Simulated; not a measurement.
# GeH₅NO (built from SMILES [NH2][GeH2][OH]): search for a transition state

Is there a first-order saddle for this 1,2-elimination, which should form O2–H4 and break Ge1–O2, N3–H4, and which two structures does it connect?

Computed with an electronic-structure code, Gaussian basis. Level: PBE0-D4, def2-SVP first, then def2-TZVP.

116 further runs of the same task are left out: 2 that didn't finish, 114 set aside as unsound or not needed.

## (1) Starting geometry

The guess: 8 atoms, charge 0, spin multiplicity 1.

Atoms are counted from 1 here; the program's logs count them from 0.

Bond lengths: Ge1–O2 2.076 Å, Ge1–N3 1.729 Å, Ge1–H5 1.529 Å, Ge1–H6 1.525 Å, O2–H4 1.173 Å, O2–H7 0.959 Å, N3–H8 1.008 Å. Angles: O2–Ge1–N3 77.2°, O2–Ge1–H5 102.1°, O2–Ge1–H6 98.9°, N3–Ge1–H5 131.7°, N3–Ge1–H6 119.8°, H5–Ge1–H6 108.1°, Ge1–O2–H4 70.4°, Ge1–O2–H7 123.5°, H4–O2–H7 113.9°, Ge1–N3–H8 126.1°.

As a file:

```
Ge   -0.1585    0.5211    0.6736
O     0.1248    0.2121   -1.3596
N     0.3220   -1.1387    0.6022
H     0.3978   -0.7646   -0.7711
H     0.6395    1.8023    0.9173
H    -1.6394    0.8833    0.6530
H    -0.5949    0.1013   -1.9836
H     0.9087   -1.6167    1.2682
```

Distances that are to change: O2–H4 1.17 Å, Ge1–O2 2.08 Å, N3–H4 1.43 Å.

## (2) Constrained relaxation of the guess

hold/in.yaml

```yaml
crystal:
  periodic: [false, false, false]
  atoms:
    - {symbol: Ge, position_ang: [-0.158500, 0.521100, 0.673600]}
    - {symbol: O, position_ang: [0.124800, 0.212100, -1.359600]}
    - {symbol: N, position_ang: [0.322000, -1.138700, 0.602200]}
    - {symbol: H, position_ang: [0.397800, -0.764600, -0.771100]}
    - {symbol: H, position_ang: [0.639500, 1.802300, 0.917300]}
    - {symbol: H, position_ang: [-1.639400, 0.883300, 0.653000]}
    - {symbol: H, position_ang: [-0.594900, 0.101300, -1.983600]}
    - {symbol: H, position_ang: [0.908700, -1.616700, 1.268200]}
basis:
  gaussian: {orbitals: def2-SVP}
hamiltonian: {xc: pbe0, dispersion: d4}
relax: {f_tol: 0.04, max_steps: 150, escape_saddle: false, constraints: [{distance: [1, 3]}, {distance: [0, 1]}, {distance: [2, 3]}]}
```

Started as:

```sh
> dft run in.yaml --threads 4 --pin off --events-out ev --progress --plain --max-ram 9574MiB
```

Further steps of the session: Force constants to start from; Saddle search in the small basis; Saddle search in triple zeta; Checking the order of the point; Relaxing after a step of 0.30 Å one way along the mode; Relaxing after a step of 0.30 Å the other way along the mode.

Q: Predict the outcome of this session. Wanted: imaginary mode; barrier from the start side; barrier from the end side; energy of the step; pairs that change; zero-point energy at the saddle.

**Answer**, as computed:

| quantity | value |
| --- | --- |
| imaginary mode | 513i cm⁻¹ |
| barrier from the start side | 234.2 kJ/mol |
| barrier from the end side | 7.4 kJ/mol |
| energy of the step | +226.8 kJ/mol |
| pairs that change | O2–H4 formed, Ge1–O2 broken, N3–H4 broken |
| zero-point energy at the saddle | 1.400 eV |

What this shows: The point has a single imaginary mode (513i cm⁻¹), as a transition state must. Going downhill both ways gives the intended start and end. At PBE0-D4/def2-TZVP the electronic barrier is 234.2 kJ/mol, about 94 kT at 298 K, and the step runs 226.8 kJ/mol uphill. A step off the saddle overshot and began above it in energy, so the link to its end is likely but not proven. Lower complexes than these ends may exist.

Time and hardware: 122 of the runs behind this (inputs of 3 to 8 atoms) took 0.77 s to 5.1 min of wall time each (median 7.6 s), on 4 threads of Intel Xeon at 2.5 GHz. Among them: PBE0-D4/def2-SVP (5 runs, 8 atoms), 4.1 s to 4.1 min each; PBE0-D4/def2-TZVP relaxation (2 runs, 3 to 5 atoms), 5.5 to 36 s each; PBE0-D4/def2-TZVP (2 runs, 8 atoms), 1.9 to 3.9 min each; PBE0-D4/def2-TZVP vibrational analysis (5 runs, 3 to 8 atoms), 8.5 s to 5.1 min each. Each time covers all that its run computed. The hosts were shared, so the times are rough. The program was a development build.
